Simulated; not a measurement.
# HfO3F: one candidate of a structure search, part 4 of 4

Aim: relax a trial structure of HfO3F and see where it ends.

DFT PBE, scalar-relativistic, plane waves, PAW.

**5. Changed: xc rpbe, dr2_threshold 1.0e-06, accuracy high**

The input, input.yaml:

```yaml
crystal:
  lattice:
    - [3.469931078, 0.0, 0.0]
    - [0.0, 3.469931078, 0.0]
    - [0.0, 0.0, 6.5670499411]
  atoms:
    - { symbol: Hf, position: [0.0, 0.0, 0.1398924388] }
    - { symbol: O, position: [0.5, 0.5, 0.9649621969] }
    - { symbol: O, position: [0.5, 0.0, 0.2891458233] }
    - { symbol: O, position: [0.0, 0.5, 0.2891458233] }
    - { symbol: F, position: [0.5, 0.5, 0.7412537478] }
basis:
  ecutwfc: 420
kpoints:
  mp_grid: { grid: [12, 12, 6] }
hamiltonian:
  xc: rpbe
scf:
  occupations: { method: gaussian, width: 0.1 }
  convergence: { dr2_threshold: 1.0e-06 }
output:
  forces: true
  eigenvalues: true
  stress: true
accuracy: high
```

The run is started by

```bash
$ dft run input.yaml --threads 1 --pin off --max-ram 2560MiB --backend cpu --events-out ev --progress --plain --runs-dir out
```

Standard output (excerpt; [...] marks lines left out):

```text
Warning: scf.convergence.dr2_threshold = 1e-6 eV is looser than this run's default, which is 1e-7 eV or tighter. The error in the forces grows as the threshold's square root, so leave the key out unless less accurate forces are enough
Warning: output.stress: scf.convergence.dr2_threshold = 1e-6 eV is looser than the 5e-10 eV advised for a printed stress (1e-10 eV for each atom of the cell: 5). What an SCF threshold leaves in a stress goes as its square root, and in the free energy as the threshold itself, and one [...]
Warning: RAYON_NUM_THREADS=1 ignored (pool sized by the plan → 1); use --threads N
[...]
Pseudopotentials: kind: paw
[...]
SCF converged after 8 iterations
Free energy (F): -18249.107232 eV
[...]
E sigma→0 (E₀):  -18249.101433 eV
Entropy (-TS):   -0.011598 eV (-2.320 meV/atom)
Fermi energy:    4.862732 eV
[...]
--- Forces (eV/Å), atoms counted from 1 ---
  atom   1  Hf    -0.00000000     0.00000000    -0.19989975
  atom   2  O      0.00000000     0.00000000     0.08868907
  atom   3  O     -0.00000000     0.00000000     0.19044307
  atom   4  O      0.00000000     0.00000000     0.19044307
  atom   5  F      0.00000000     0.00000000    -0.26917127
[...]
--- Stress (GPa, compression-positive) ---
        2.872228       0.000000       0.000000
        0.000000       2.872228       0.000000
        0.000000       0.000000       2.535803
  P = ⅓ Tr σ = 2.7601 GPa (27.601 kbar)
--- Band table (eV; the first three rows and the last of 112) ---
[...]
```

It took 26 s on 1 thread of Intel Xeon Platinum 8259CL at 2.50GHz (Skylake/Cascade Lake), shared host; peak memory 0.53 GiB.

```tsv
run	ending	energy change	pressure (GPa)	gap (eV)	force (eV/Å)	cycles	time
step 4	converged	-	0.0	0.00	0.00	-	6.5 min
variant	converged	not comparable	2.8	0.00	0.27	8	26 s
```

A change of functional puts the total energy on another scale; the pressure goes from 0.0 to 2.8 GPa and the largest force goes from 0.00 to 0.27 eV/Å. The accuracy level changed too.

**6. Outcome**

This closing draws on all 4 parts. Changes of volume or cell count from the first structure of part 1.

```
                                                              quantity                                                                      value
                                symmetry at the end (tolerance 0.05 Å)                                                  space group P4mm (No. 99)
                                                     conventional cell  a = 3.470 Å, b = 3.470 Å, c = 6.567 Å, α = 90.00°, β = 90.00°, γ = 90.00°
                                                                volume                                                              15.81 Å³/atom
energy over the elements (uncorrected; H, N, O, F and Cl as molecules)                                                              -1.45 eV/atom
                                                       gap on the mesh                                                               none (metal)
```

What this shows: The space group P4mm (No. 99) is kept, and the volume per atom grows by 67.2 % from the first guess. It lies below the elements, which doesn't yet make it stable: competing phases were not computed in this session. No finished test with a distortion of lower symmetry is shown, so the end may be a saddle point. The runs treat Hf without spin-orbit coupling. Spin polarisation is off in the runs that give these values; a magnetic solution could lie lower. Layers here are held mostly by dispersion, which this level lacks, so their spacing and the stiffness across them are unreliable there.
